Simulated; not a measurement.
# Nb: from a guess to a relaxed structure

Where does this trial cell of Nb go when cell and atoms are let free?

Program: an electronic-structure code. Level of theory: DFT PBE, scalar-relativistic, plane waves, PAW. These are calculated values, not measurements.

## (1) The structure to begin with

It takes space group P6/mmm (No. 191, hexagonal). Conventional cell: a = 7.408 Å, b = 7.408 Å, c = 14.000 Å, α = 90.00°, β = 90.00°, γ = 120.00°. Nb (site symmetry m2m) has 2 Nb at 2.27 Å in its first shell of neighbours.

As a file:

```cif
data_structure
_symmetry_space_group_name_H-M 'P 1'
_symmetry_Int_Tables_number 1
_cell_length_a 7.4080
_cell_length_b 7.4080
_cell_length_c 14.0000
_cell_angle_alpha 90.000
_cell_angle_beta 90.000
_cell_angle_gamma 120.000
_cell_volume 665.36
loop_
_atom_site_label
_atom_site_type_symbol
_atom_site_fract_x
_atom_site_fract_y
_atom_site_fract_z
_atom_site_occupancy
Nb1 Nb 0.69377 0.00000 0.50000 1
Nb2 Nb 0.00000 0.69377 0.50000 1
Nb3 Nb 0.30623 0.30623 0.50000 1
Nb4 Nb 0.30623 0.00000 0.50000 1
Nb5 Nb 0.00000 0.30623 0.50000 1
Nb6 Nb 0.69377 0.69377 0.50000 1
```

A structure generator made this guess: random sheet by layer group and Wyckoff sites. The dimensions are guesses.

It is a sheet, periodic along a and b, with vacuum along c; volumes and pressures of the box carry no meaning, and space groups named for it are those of the box.

## (2) The guess as it stands, on a coarse mesh

File input.yaml:

```yaml
crystal:
  lattice:
    - [7.407956, 0.0, 0.0]
    - [-3.703978, 6.415478, 0.0]
    - [0.0, 0.0, 14.0]
  atoms:
    - { symbol: Nb, position: [0.69377138, 0.0, 0.5] }
    - { symbol: Nb, position: [0.0, 0.69377138, 0.5] }
    - { symbol: Nb, position: [0.30622862, 0.30622862, 0.5] }
    - { symbol: Nb, position: [0.30622862, 0.0, 0.5] }
    - { symbol: Nb, position: [0.0, 0.30622862, 0.5] }
    - { symbol: Nb, position: [0.69377138, 0.69377138, 0.5] }
  periodic: [true, true, false]
basis:
  ecutwfc: 420
kpoints:
  mp_grid: { grid: [3, 3, 1] }
hamiltonian:
  xc: pbe
scf:
  occupations: { method: gaussian, width: 0.1 }
  lower_state_search: "off"
output:
  forces: true
  stress: true
  eigenvalues: true
```

Command:

```bash
dft run input.yaml --threads 1 --pin off --max-ram 2560MiB --backend cpu --events-out ev --progress --plain --runs-dir out
```

Standard output (excerpt; [...] marks lines left out):

```text
Warning: crystal.periodic: the lattice vector that does not repeat stood 0.000° off the slab's normal, 14.000 Å along it as the deck builds it. The run solves the slab on a vector along the normal, 23.800 Å long, with every atom where it was (on the deck's vector they left 14.00 Å outside [...]
Warning: RAYON_NUM_THREADS=1 ignored (pool sized by the plan → 1); use --threads N
[...]
Pseudopotentials: kind: paw
Pseudopotential: Nb, paw, valence charge 13, recommended cutoff 420 eV (normal), Nb.paw
Functional definition: PBE
[...]
Crystal: 6 atoms, lattice volume = 1131.109 Å³
Basis set: ecut = 420 eV, 22219 PW (Γ), exchange–correlation on 100×100×320 points (8 copies of the dense FFT grid, shifted against one another)
Bands: 47, of which v1, the nominal top of the filled ones, is band 39 counted from 1 (38 counted from 0)
Symmetry: 24 space group operations
[...]
SCF iter  10: F=-27292.719635 eV  HF=-27292.719634 eV  |F-HF|=9.28e-7  |Δ(HF+E_count)|=   2.43e-6  Δρ=2.45e-6  dr2=4.53e-8  ethr=1.28e-10  ⟨swp⟩=20.7  Hψ=837  notcnv=0
[...]
SCF converged after 10 iterations
Free energy (F): -27292.719635 eV
[...]
E sigma→0 (E₀):  -27292.663983 eV
Entropy (-TS):   -0.111303 eV (-18.551 meV/atom)
Fermi energy:    -4.159189 eV
[...]
--- Forces (eV/Å), atoms counted from 1 ---
  atom   1  Nb    -0.86575993    -0.00000000     0.00000000
  atom   2  Nb     0.43287996    -0.74977009     0.00000000
  atom   3  Nb     0.43287996     0.74977009     0.00000000
  atom   4  Nb     0.86575993     0.00000000     0.00000000
  atom   5  Nb    -0.43287996     0.74977009     0.00000000
  atom   6  Nb    -0.43287996    -0.74977009     0.00000000
[...]
--- 2D stress c σ (N/m, compression-positive) ---
        1.053377       0.000000       0.000000
       -0.000000       1.053377       0.000000
        0.000000       0.000000       0.000000
  P = ½ c Tr σ = 1.0534 N/m
--- Band table (eV) ---
[...]
```

Wall time 34 s (1 thread of Intel Xeon at 2.50GHz (Skylake/Cascade Lake), shared host); peak memory 0.94 GiB.

From the probe: largest force 0.87 eV/Å, gap on this mesh none (metal). A guess like this is first relaxed loosely on the coarse mesh.

[end of part 1 of 3]
